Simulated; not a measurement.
# Monolayer W2CS2 (M2XT2-hcp type, a generated structure): simulated STM

Aim: relax monolayer W2CS2 (M2XT2-hcp type, a generated structure), then simulate its STM images at several biases.

Method: DFT PBE+D3(BJ), scalar-relativistic, plane waves, PAW.

## Step 1: The system as given

It takes space group P-3m1 (No. 164, trigonal). Conventional cell: a = 3.150 Å, b = 3.150 Å, c = 23.088 Å, α = 90.00°, β = 90.00°, γ = 120.00°. W (site symmetry 3m) has 3 C at 2.22 Å and 3 S at 2.54 Å as nearest neighbours. C (site symmetry -3m) is surrounded by 6 W at 2.22 Å. Around S (site symmetry 3m) lie 3 W at 2.54 Å.

Structure file:

```
CELL_PARAMETERS angstrom
3.14956 0.00000 0.00000
-1.57478 2.72760 0.00000
0.00000 0.00000 23.08803
ATOMIC_POSITIONS crystal
W 0.33333 0.66667 0.55501
W 0.66667 0.33333 0.44499
C 0.00000 0.00000 0.50000
S 0.00000 0.00000 0.63184
S 0.00000 0.00000 0.36816
```

Free-standing sheet.

## Step 2: Relaxing the sheet and its cell in the plane

The input, input.yaml:

```yaml
crystal:
  lattice:
    - [3.14956, 0.0, 0.0]
    - [-1.57478, 2.72759897, 0.0]
    - [0.0, 0.0, 23.0880266113]
  atoms:
    - { symbol: W, position: [0.33333333, 0.66666667, 0.5550076807] }
    - { symbol: W, position: [0.66666667, 0.33333333, 0.4449923193] }
    - { symbol: C, position: [0.0, 0.0, 0.5] }
    - { symbol: S, position: [0.0, 0.0, 0.6318438062] }
    - { symbol: S, position: [0.0, 0.0, 0.3681561938] }
basis:
  ecutwfc: 420.0
  fft_grid_basis: typed
kpoints:
  mp_grid: { grid: [12, 12, 1] }
hamiltonian:
  xc: pbe
  dispersion: d3bj
  pseudopotentials: { kind: paw }
scf:
  occupations: { method: gaussian, width: 0.05 }
output:
  forces: true
  eigenvalues: true
  stress: true
efield:
  axis: 3
  dipole_correction: true
  ramp_width: 0.04
relax:
  adjacent_minimum: "off"
  f_tol: 0.02
  max_steps: 60
  cell: { fix: [c, alpha, beta], stress_tol: 0.05 }
```

On the command line:

```console
$ dft run input.yaml --threads 1 --pin off --max-ram 2211MiB --backend cpu --events-out ev --progress --plain --runs-dir out
```

Standard output:

```text
Warning: RAYON_NUM_THREADS=1 ignored (pool sized by the plan → 1); use --threads N
Engine: dft, aarch64-unknown-linux-gnu
Pseudopotentials: kind: paw
Pseudopotential: W, paw, valence charge 14, recommended cutoff 420 eV (normal), W.paw
Pseudopotential: C, paw, valence charge 4, recommended cutoff 420 eV (normal), C.paw
Pseudopotential: S, paw, valence charge 6, recommended cutoff 420 eV (normal), S.paw
Functional definition: PBE
  parameter kappa = 0.804
  parameter beta = 0.06672455060314922
  exchange = pbe_x(kappa = kappa, mu = beta*pi^2/3)
  correlation = pbe_c(beta = beta)
Crystal: 5 atoms, lattice volume = 198.343 Å³
Basis set: ecut = 420 eV, 3845 PW (Γ), exchange–correlation on 48×48×320 points (8 copies of the dense FFT grid, shifted against one another)
Bands: 27, of which v1, the nominal top of the filled ones, is band 22 counted from 1 (21 counted from 0)
Symmetry: 6 space group operations
k-points: 19 of 144 (time reversal used)
Non-local potential: W, projectors of the file, l = 0: 3, l = 1: 2, l = 2: 2, l = 3: 1
Non-local potential: C, projectors of the file, l = 0: 2, l = 1: 2, l = 2: 1
Non-local potential: S, projectors of the file, l = 0: 2, l = 1: 2, l = 2: 2
PAW form: soft (Blöchl's): semilocal exchange-correlation on the pseudo side does not see the compensation charge
PAW one-centre angular grid: W, 590 points (default); XC on 64 Gauss nodes
PAW one-centre angular grid: C, 110 points (default); XC on 64 Gauss nodes
PAW one-centre angular grid: S, 110 points (default); XC on 64 Gauss nodes
Initial density: superposition of atomic densities (neutral atoms: chi_scale 0, normalization atom), corrected by the library's trained network
Initial wavefunctions: pseudopotential atomic-orbital guess
Functional: x = pbe(κ = 0.804, μ = 0.2195149727645171), c = pbe(β = 0.06672455060314922)
SCF iter   1: F=—  HF=-22827.954287 eV  |F-HF|=—  |Δ(HF+E_count)|=         —  Δρ=5.09e-3  dr2=7.30e-2  ethr=1.77e-3  p=-0.000 e·Å  D=-1.85e-14 V/Å  ΔV_dip=0.00 eV  dr2_dipole=2.66e-7  V_vac-E_F(+/−)=5.21/5.21 eV  ⟨swp⟩=8.7  Hψ=3047  notcnv=0
efield: sawtooth ramp at fractional position 0.9800 (placed from the atoms, in the widest stretch of the axis that holds none; the zero of the levels goes with the place), width 0.0400; the density the first Hamiltonian is built on has a dipole p = -0.000 e·Å; the dipole correction subtracts the counter field D = -1.85e-14 V/Å, which shifts the + side's vacuum level by +0.00 eV against the − side's; the planar-averaged density in the ramp window peaks in size at 2.0e-5 e/Å³
preconditioner: auto → LDOS  [metal: Δε(μ)=0.046 eV  Ē_g=7.734 eV  σ=0.050 eV  W_gap=0.40  n_scr=14 (ndim 8)  ℏωp=14.0 eV  f_vac=0.589  D(μ)=1.77/eV (n_scr^D=8)  β→1.0]
SCF iter   2: F=—  HF=-22827.973574 eV  |F-HF|=—  |Δ(HF+E_count)|=   1.93e-2  Δρ=4.19e-3  dr2=1.42e-1  ethr=1.66e-4  p=-0.000 e·Å  D=-1.40e-4 V/Å  ΔV_dip=0.00 eV  dr2_dipole=2.01e-6  V_vac-E_F(+/−)=4.53/4.52 eV  ⟨swp⟩=3.5  Hψ=1388  notcnv=0  defer=15
SCF iter   3: F=—  HF=-22827.948243 eV  |F-HF|=—  |Δ(HF+E_count)|=   2.53e-2  Δρ=1.70e-3  dr2=4.46e-2  ethr=1.66e-4  p=0.000 e·Å  D=7.97e-5 V/Å  ΔV_dip=-0.00 eV  dr2_dipole=3.38e-7  V_vac-E_F(+/−)=5.06/5.06 eV  ⟨swp⟩=3.9  Hψ=1207  notcnv=0  defer=15
SCF iter   4: F=—  HF=-22827.943774 eV  |F-HF|=—  |Δ(HF+E_count)|=   4.47e-3  Δρ=4.24e-4  dr2=8.32e-4  ethr=1.01e-4  p=0.000 e·Å  D=8.00e-6 V/Å  ΔV_dip=-0.00 eV  dr2_dipole=4.17e-9  V_vac-E_F(+/−)=4.92/4.92 eV  ⟨swp⟩=2.0  Hψ=603  notcnv=0  defer=15
SCF iter   5: F=—  HF=-22827.943678 eV  |F-HF|=—  |Δ(HF+E_count)|=   9.54e-5  Δρ=1.09e-4  dr2=3.74e-5  ethr=1.89e-6  p=-0.000 e·Å  D=-5.43e-6 V/Å  ΔV_dip=0.00 eV  dr2_dipole=1.64e-9  V_vac-E_F(+/−)=4.90/4.90 eV  ⟨swp⟩=2.9  Hψ=878  notcnv=0  defer=15
SCF iter   6: F=—  HF=-22827.943645 eV  |F-HF|=—  |Δ(HF+E_count)|=   3.36e-5  Δρ=2.47e-5  dr2=8.69e-7  ethr=8.49e-8  p=0.000 e·Å  D=3.68e-6 V/Å  ΔV_dip=-0.00 eV  dr2_dipole=7.30e-10  V_vac-E_F(+/−)=4.90/4.90 eV  ⟨swp⟩=2.4  Hψ=956  notcnv=0  defer=15
iter 7 did not close the SCF: its close was put off until two iterations running show no level that it waits for move by more than its bar (scf_convergence_deferred on its scf_iter line)
SCF iter   7: F=-22827.943646 eV  HF=-22827.943646 eV  |F-HF|=2.89e-7  |Δ(HF+E_count)|=   1.61e-6  Δρ=7.09e-6  dr2=5.38e-8  ethr=2.27e-10  p=-0.000 e·Å  D=-6.54e-6 V/Å  ΔV_dip=0.00 eV  dr2_dipole=3.00e-9  V_vac-E_F(+/−)=4.90/4.90 eV  ⟨swp⟩=12.8  Hψ=3089  notcnv=0
iter 8 did not close the SCF: its close was put off until two iterations running show no level that it waits for move by more than its bar (scf_convergence_deferred on its scf_iter line)
SCF iter   8: F=-22827.943646 eV  HF=-22827.943646 eV  |F-HF|=2.83e-8  |Δ(HF+E_count)|=   2.86e-7  Δρ=2.30e-6  dr2=4.31e-8  ethr=1.22e-10  p=0.000 e·Å  D=1.54e-5 V/Å  ΔV_dip=-0.00 eV  dr2_dipole=1.59e-8  V_vac-E_F(+/−)=4.90/4.90 eV  ⟨swp⟩=3.1  Hψ=1987  notcnv=0
SCF iter   9: F=-22827.943646 eV  HF=-22827.943646 eV  |F-HF|=1.62e-9  |Δ(HF+E_count)|=   1.44e-8  Δρ=8.27e-7  dr2=5.00e-9  ethr=9.79e-11  p=-0.000 e·Å  D=-5.04e-6 V/Å  ΔV_dip=0.00 eV  dr2_dipole=1.75e-9  V_vac-E_F(+/−)=4.90/4.90 eV  ⟨swp⟩=3.1  Hψ=1897  notcnv=0
SCF 1 converged in 9 iterations: F = -22827.943646 eV  dr2 = 5.00e-9
relax step   1: F+E_penalty+E_count = -22827.94364647 eV  Δ(F+E_penalty+E_count) = +0.000e0 eV  max|allowed force component| = 2.553e0 eV/Å  Δτ_max = 0.0000 Å  P = -6.770 GPa  Ω = 198.343 Å³  fix = [c, alpha, beta]  reactions: c -7.053 GPa  (9 SCF iters, dr2 threshold 1.00e-7 eV, accepted)
[... from here on, the SCF cycles and remarks between the steps are left out ...]
relax step   2: F+E_penalty+E_count = -22828.41815046 eV  Δ(F+E_penalty+E_count) = -4.745e-1 eV  max|allowed force component| = 2.395e0 eV/Å  Δτ_max = 0.1305 Å  P = +4.850 GPa  Ω = 179.733 Å³  energy of the carried Pulay correction = +4.894e-3 eV  fix = [c, alpha, beta]  reactions: c +5.226 GPa  (9 SCF iters, dr2 threshold 5.00e-7 eV, accepted)
relax step   3: F+E_penalty+E_count = -22828.63881933 eV  Δ(F+E_penalty+E_count) = -2.207e-1 eV  max|allowed force component| = 7.168e-1 eV/Å  Δτ_max = 0.0685 Å  P = -1.135 GPa  Ω = 186.153 Å³  energy of the carried Pulay correction = +3.152e-3 eV  fix = [c, alpha, beta]  reactions: c -1.612 GPa  (7 SCF iters, dr2 threshold 5.00e-7 eV, accepted)
relax step   4: F+E_penalty+E_count = -22828.66220289 eV  Δ(F+E_penalty+E_count) = -2.338e-2 eV  max|allowed force component| = 9.545e-2 eV/Å  Δτ_max = 0.0289 Å  P = -0.220 GPa  Ω = 186.106 Å³  energy of the carried Pulay correction = +3.164e-3 eV  fix = [c, alpha, beta]  reactions: c +0.136 GPa  (6 SCF iters, dr2 threshold 5.00e-7 eV, accepted)
relax step   5: F+E_penalty+E_count = -22828.66365486 eV  Δ(F+E_penalty+E_count) = -1.452e-3 eV  max|allowed force component| = 3.086e-2 eV/Å  Δτ_max = 0.0026 Å  P = -0.052 GPa  Ω = 185.567 Å³  energy of the carried Pulay correction = +3.308e-3 eV  fix = [c, alpha, beta]  reactions: c +0.142 GPa  (5 SCF iters, dr2 threshold 5.00e-7 eV, accepted)
relax step   6: F+E_penalty+E_count = -22828.66410308 eV  Δ(F+E_penalty+E_count) = -4.482e-4 eV  max|allowed force component| = 1.300e-2 eV/Å  Δτ_max = 0.0038 Å  P = +0.018 GPa  Ω = 185.162 Å³  energy of the carried Pulay correction = +3.417e-3 eV  fix = [c, alpha, beta]  reactions: c +0.056 GPa  (6 SCF iters, dr2 threshold 5.95e-8 eV, accepted)
relax step   7: F+E_penalty+E_count = -22828.66140301 eV  Δ(F+E_penalty+E_count) = +2.700e-3 eV  max|allowed force component| = 1.338e-2 eV/Å  Δτ_max = 0.0000 Å  P = +0.005 GPa  Ω = 185.162 Å³  fix = [c, alpha, beta]  reactions: c +0.051 GPa  stress off target by 1.72e-2 GPa on what of the cell is left free  SCF on the basis re-selected at this cell (its energy is not comparable with the rows above)  (7 SCF iters)
basis re-selected at this cell: Δ(F+E_penalty+E_count) = +2.700e-3 eV, ΔP = -0.013 GPa vs the last step (what re-selecting the basis moved, of the pressure what is left beyond the Pulay correction that the steps carried, after the strain that the cell walked since its last selection, with what the two solves' SCF thresholds leave and, on support functions, any second-order correction that the steps lacked; it is no measure of the basis error at this ecutwfc). This SCF's stress stands 1.72e-2 GPa from its target on what of the cell is left free (relax.cell.stress_tol is 5.00e-2 GPa) and its largest allowed force component is 1.34e-2 eV/Å (relax.f_tol is 2.00e-2 eV/Å): within both
SCF converged after 7 iterations
Free energy (F): -22828.661403 eV
Harris-Foulkes:  -22828.661403 eV  (|F-HF|=4.73e-11)
Internal energy: -22828.657643 eV  (E = F + TS)
E sigma→0 (E₀):  -22828.659523 eV
Entropy (-TS):   -0.003760 eV (-0.752 meV/atom)
Fermi energy:    2.639625 eV
Dipole field:    D = -0.000001 V/Å  (p = -0.000002 e·Å, saw-weighted, corrected)
Work function:   Φ+ = 5.1269 eV   Φ− = 5.1268 eV
Levels:          The Fermi level and band energies are counted from a zero that moves with the ramp; work functions are not
--- Per-component energies (eV) ---
  E_band       = -810.782520
  E_kinetic    = 1210.206065
  E_local      = -44021.058304  (includes V_loc(G=0)·N_el)
  E_nonlocal   = 83.487149
  E_hartree    = 21449.540419
  E_xc         = -779.098954
  E_vxc        = -716.016752  (∫ρ·V_xc dr)
  E_paw        = -18424.537131  (= ΣΔE_a)
  E_vpaw       = -266.480849  (= ΣTr[D̂ρ^β])
  E_aug_tail   = -0.000116  (compensation charges beyond the density's cutoff)
  E_efield     = 0.000000  (sawtooth field / dipole correction)
  E_vefield    = 0.000000  (∫n·V_field dr)
  E_ewald      = 17654.652502
  E_disp       = -1.849272  (pairwise vdW)
  E_smearing   = -0.003760  (= −TS)
  E_closure    = -0.000000  (closes the sum)
  Σ components = -22828.661403   (vs F -22828.661403, Δ=0.00e0)
--- Forces (eV/Å), atoms counted from 1 ---
  atom   1  W      0.00000000    -0.00000000     0.01338032
  atom   2  W     -0.00000000     0.00000000    -0.01338057
  atom   3  C     -0.00000000    -0.00000000     0.00000058
  atom   4  S     -0.00000000     0.00000000     0.00561527
  atom   5  S      0.00000000     0.00000000    -0.00561506
  max |Σ_I F_I| component: 5.30e-7 eV/Å
--- Stress (GPa, compression-positive) ---
       -0.017240       0.000000      -0.000000
        0.000000      -0.017240      -0.000000
       -0.000000      -0.000000       0.050584
  P = ⅓ Tr σ = 0.0054 GPa (0.054 kbar)
--- Band table (eV; the first three rows and the last of 19) ---
  k-point 0: bands = ["-71.7965", "-71.7840", "-36.2720", "-36.0353", "-35.8373", "-35.8373", "-35.8174", "-35.8174", "-12.8318", "-12.3186", "-9.8576", "-5.4657", "-2.6035", "-1.4538", "-1.4538", "-0.1187", "-0.1187", "0.0213", "0.9568", "0.9568", "1.1027", "2.5148", "2.5148", "4.3009", "5.0783", "5.0783", "6.0222"]
[... 3 lines left out ...]
--- Relaxed structure (6 steps of the walk, 6 accepted, 1 SCFs on fresh bases) ---
  F+E_penalty+E_count = -22828.66140301 eV   max|allowed force component| = 1.338e-2 eV/Å   (the final SCF, on the basis selected at the relaxed cell)
  cell:  # Å, volume = 185.1617 Å³
    - [3.0431042464393823, -1.1094643606546923e-33, -3.524209471090924e-83]
    - [-1.5215521232196911, 2.635405583780805, -4.9411866671250515e-83]
    - [-2.5834415621048556e-82, -5.674066164758347e-82, 23.0880266113]
  atoms:
    - { symbol: W, position: [0.33333333333333337, 0.6666666666666667, 0.5577010066780637] }
    - { symbol: W, position: [0.6666666666666665, 0.33333333333333337, 0.4422989936082522] }
    - { symbol: C, position: [-9.034492913003503e-25, -2.090025952242328e-33, 0.499999998334871] }
    - { symbol: S, position: [-1.9831264933357362e-18, 2.3818764230509416e-33, 0.6281887461412026] }
    - { symbol: S, position: [1.9831272414385574e-18, 2.47602173621501e-33, 0.37181125523761044] }
```

Run time: 2.5 min. Hardware: 1 thread of Arm Neoverse N1, shared host; peak memory 0.43 GiB.

The steps of the relaxation:

| step | energy from step 1 (eV/cell) | largest force component (eV/Å) |
| --- | --- | --- |
| 1 | 0.0000 | 2.5529 |
| 2 | -0.4745 | 2.3951 |
| 3 | -0.6952 | 0.7168 |
| 4 | -0.7186 | 0.0954 |
| 5 | -0.7200 | 0.0309 |
| 6 | -0.7205 | 0.0130 |
| 7 | -0.7178 | 0.0134 |

Step 1 is the start. Step 7 repeats the geometry before it on a plane-wave basis chosen anew for that cell, so its energy need not be comparable with the rows above.


|  | before | after | change |
| --- | --- | --- | --- |
| a (Å) | 3.150 | 3.043 | -3.4 % |
| b (Å) | 3.150 | 3.043 | -3.4 % |
| γ (°) | 120.00 | 120.00 | -0.0 % |
| thickness between outer atoms (Å) | 6.088 | 5.919 | -2.8 % |

The cell repeats along c, and a dipole correction in the vacuum removes the field between the copies.

This gives work function 5.13 eV.

## Step 3: The cell for the images

Clean surface before relaxation. Its planes from the bottom up:

| plane | atoms per cell | height over the lowest (Å) |
| --- | --- | --- |
| 1 | S | 0.00 |
| 2 | W | 1.63 |
| 3 | C | 2.96 |
| 4 | W | 4.29 |
| 5 | S | 5.92 |

[end of part 1 of 2]
